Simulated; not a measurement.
# PaS (wurtzite): the equilibrium volume

Aim: the volume at which the pressure of PaS (wurtzite) vanishes. The cell was built by placing the elements on the sites of a structure type; the runs don't test whether it is the stable form.

Program: an electronic-structure code. Level of theory: DFT PBE+U (U_eff = 3 eV on Pa 5f), scalar-relativistic, plane waves, PAW. These are calculated values, not measurements.

2 further runs of the same task are left out: 1 that didn't finish, 1 set aside as unsound or not needed.

## 1. Starting point

Symmetry: P6_3mc, No. 186, hexagonal system. The conventional cell has a = 4.579 Å, b = 4.579 Å, c = 7.499 Å, α = 90.00°, β = 90.00°, γ = 120.00°. Pa (site symmetry 3m) is surrounded by 4 S at 2.81 Å. S (site symmetry 3m) is surrounded by 4 Pa at 2.81 Å.

As a file:

```cif
data_structure
_symmetry_space_group_name_H-M 'P6_3mc'
_symmetry_Int_Tables_number 186
_cell_length_a 4.5789
_cell_length_b 4.5789
_cell_length_c 7.4991
_cell_angle_alpha 90.000
_cell_angle_beta 90.000
_cell_angle_gamma 120.000
_cell_volume 136.16
loop_
_atom_site_label
_atom_site_type_symbol
_atom_site_symmetry_multiplicity
_atom_site_Wyckoff_symbol
_atom_site_fract_x
_atom_site_fract_y
_atom_site_fract_z
_atom_site_occupancy
Pa1 Pa 2 b 0.66667 0.33333 0.00000 1
S1 S 2 b 0.66667 0.33333 0.62520 1
```

The moments start at Pa 2.00 μB.

## 2. Seeding the open shells on a coarse mesh

The input, input.yaml:

```yaml
crystal:
  lattice:
    - [4.5788666622, 0.0, 0.0]
    - [-2.2894333312, 3.96541485, 0.0]
    - [0.0, 0.0, 7.499126406]
  atoms:
    - { symbol: Pa, position: [0.6666666667, 0.3333333333, 0.0], spin: 2.0 }
    - { symbol: Pa, position: [0.3333333333, 0.6666666667, 0.5], spin: 2.0 }
    - { symbol: S, position: [0.6666666667, 0.3333333333, 0.6252] }
    - { symbol: S, position: [0.3333333333, 0.6666666667, 0.1252] }
basis:
  ecutwfc: 420
  ecutrho_ratio: 4
kpoints:
  mp_grid: { grid: [4, 4, 2] }
hamiltonian:
  xc: pbe
  hubbard: { sites: [{ species: Pa, l: f, u_eff: 3.0 }] }
scf:
  occupations: { method: gaussian, width: 0.05 }
output:
  forces: true
  stress: true
  eigenvalues: true
  populations: true
  hubbard: { sites: [{ species: Pa, l: f }] }
magnetization:
  spin_polarized: true
```

Command:

```bash
> dft run input.yaml --threads 2 --pin off --max-ram 3072MiB --backend cpu --events-out ev --progress --plain --runs-dir out
```

Further steps of the session: The same volume on a finer mesh (PBE+U, 6×6×4 mesh); Shape and atoms relaxed at this volume (PBE+U, 6×6×4 mesh); A step to a new volume, shape and atoms relaxed (PBE+U, 6×6×4 mesh); A step to a new volume, shape and atoms relaxed (PBE+U, 6×6×4 mesh); The same volume on a finer mesh, shape and atoms relaxed; A step to a new volume, shape and atoms relaxed.

What does the calculation give? Wanted: volume; pressure; conventional cell; gap on the mesh; spin moments in spheres.

**Answer**, as computed:

```
               quantity                                                                       value
                 volume                                                              31.611 Å³/atom
               pressure                                                                   -0.07 GPa
      conventional cell  a = 4.249 Å, b = 4.249 Å, c = 8.087 Å, α = 90.00°, β = 90.00°, γ = 120.00°
        gap on the mesh                                                                none (metal)
spin moments in spheres                                                                  Pa 1.59 μB
```

What this shows: Over the 7 runs shown the cell moved from 34.04 to 31.61 Å³/atom, a change of -7.1 %, where the pressure is zero within 0.07 GPa. Relaxing shape and atoms at fixed volume gained 37 meV/atom in step 4; a change of the open shell's state on the way can be part of it. The shape changed strongly (edges by -7, -7, +8 %), so the end may no longer be the structure type named at the start. With a Hubbard U or exact exchange the result depends on the state in which the open shell ends, and a lower one can't be excluded. Spin–orbit coupling is left out, though the cell holds Pa; in elements this heavy it can shift levels and gaps by tenths of an eV.

Wall-clock times with 4 atoms in the input: PBE+U single point (2 runs), 12 s each; PBE+U fixed-volume relaxation (5 runs), 45 to 57 s each. They ran on 2 threads of Intel Xeon Platinum 8259CL (Skylake/Cascade Lake). Each time covers all that its run computed. The hosts were shared, so the times are rough. The program was a development build.
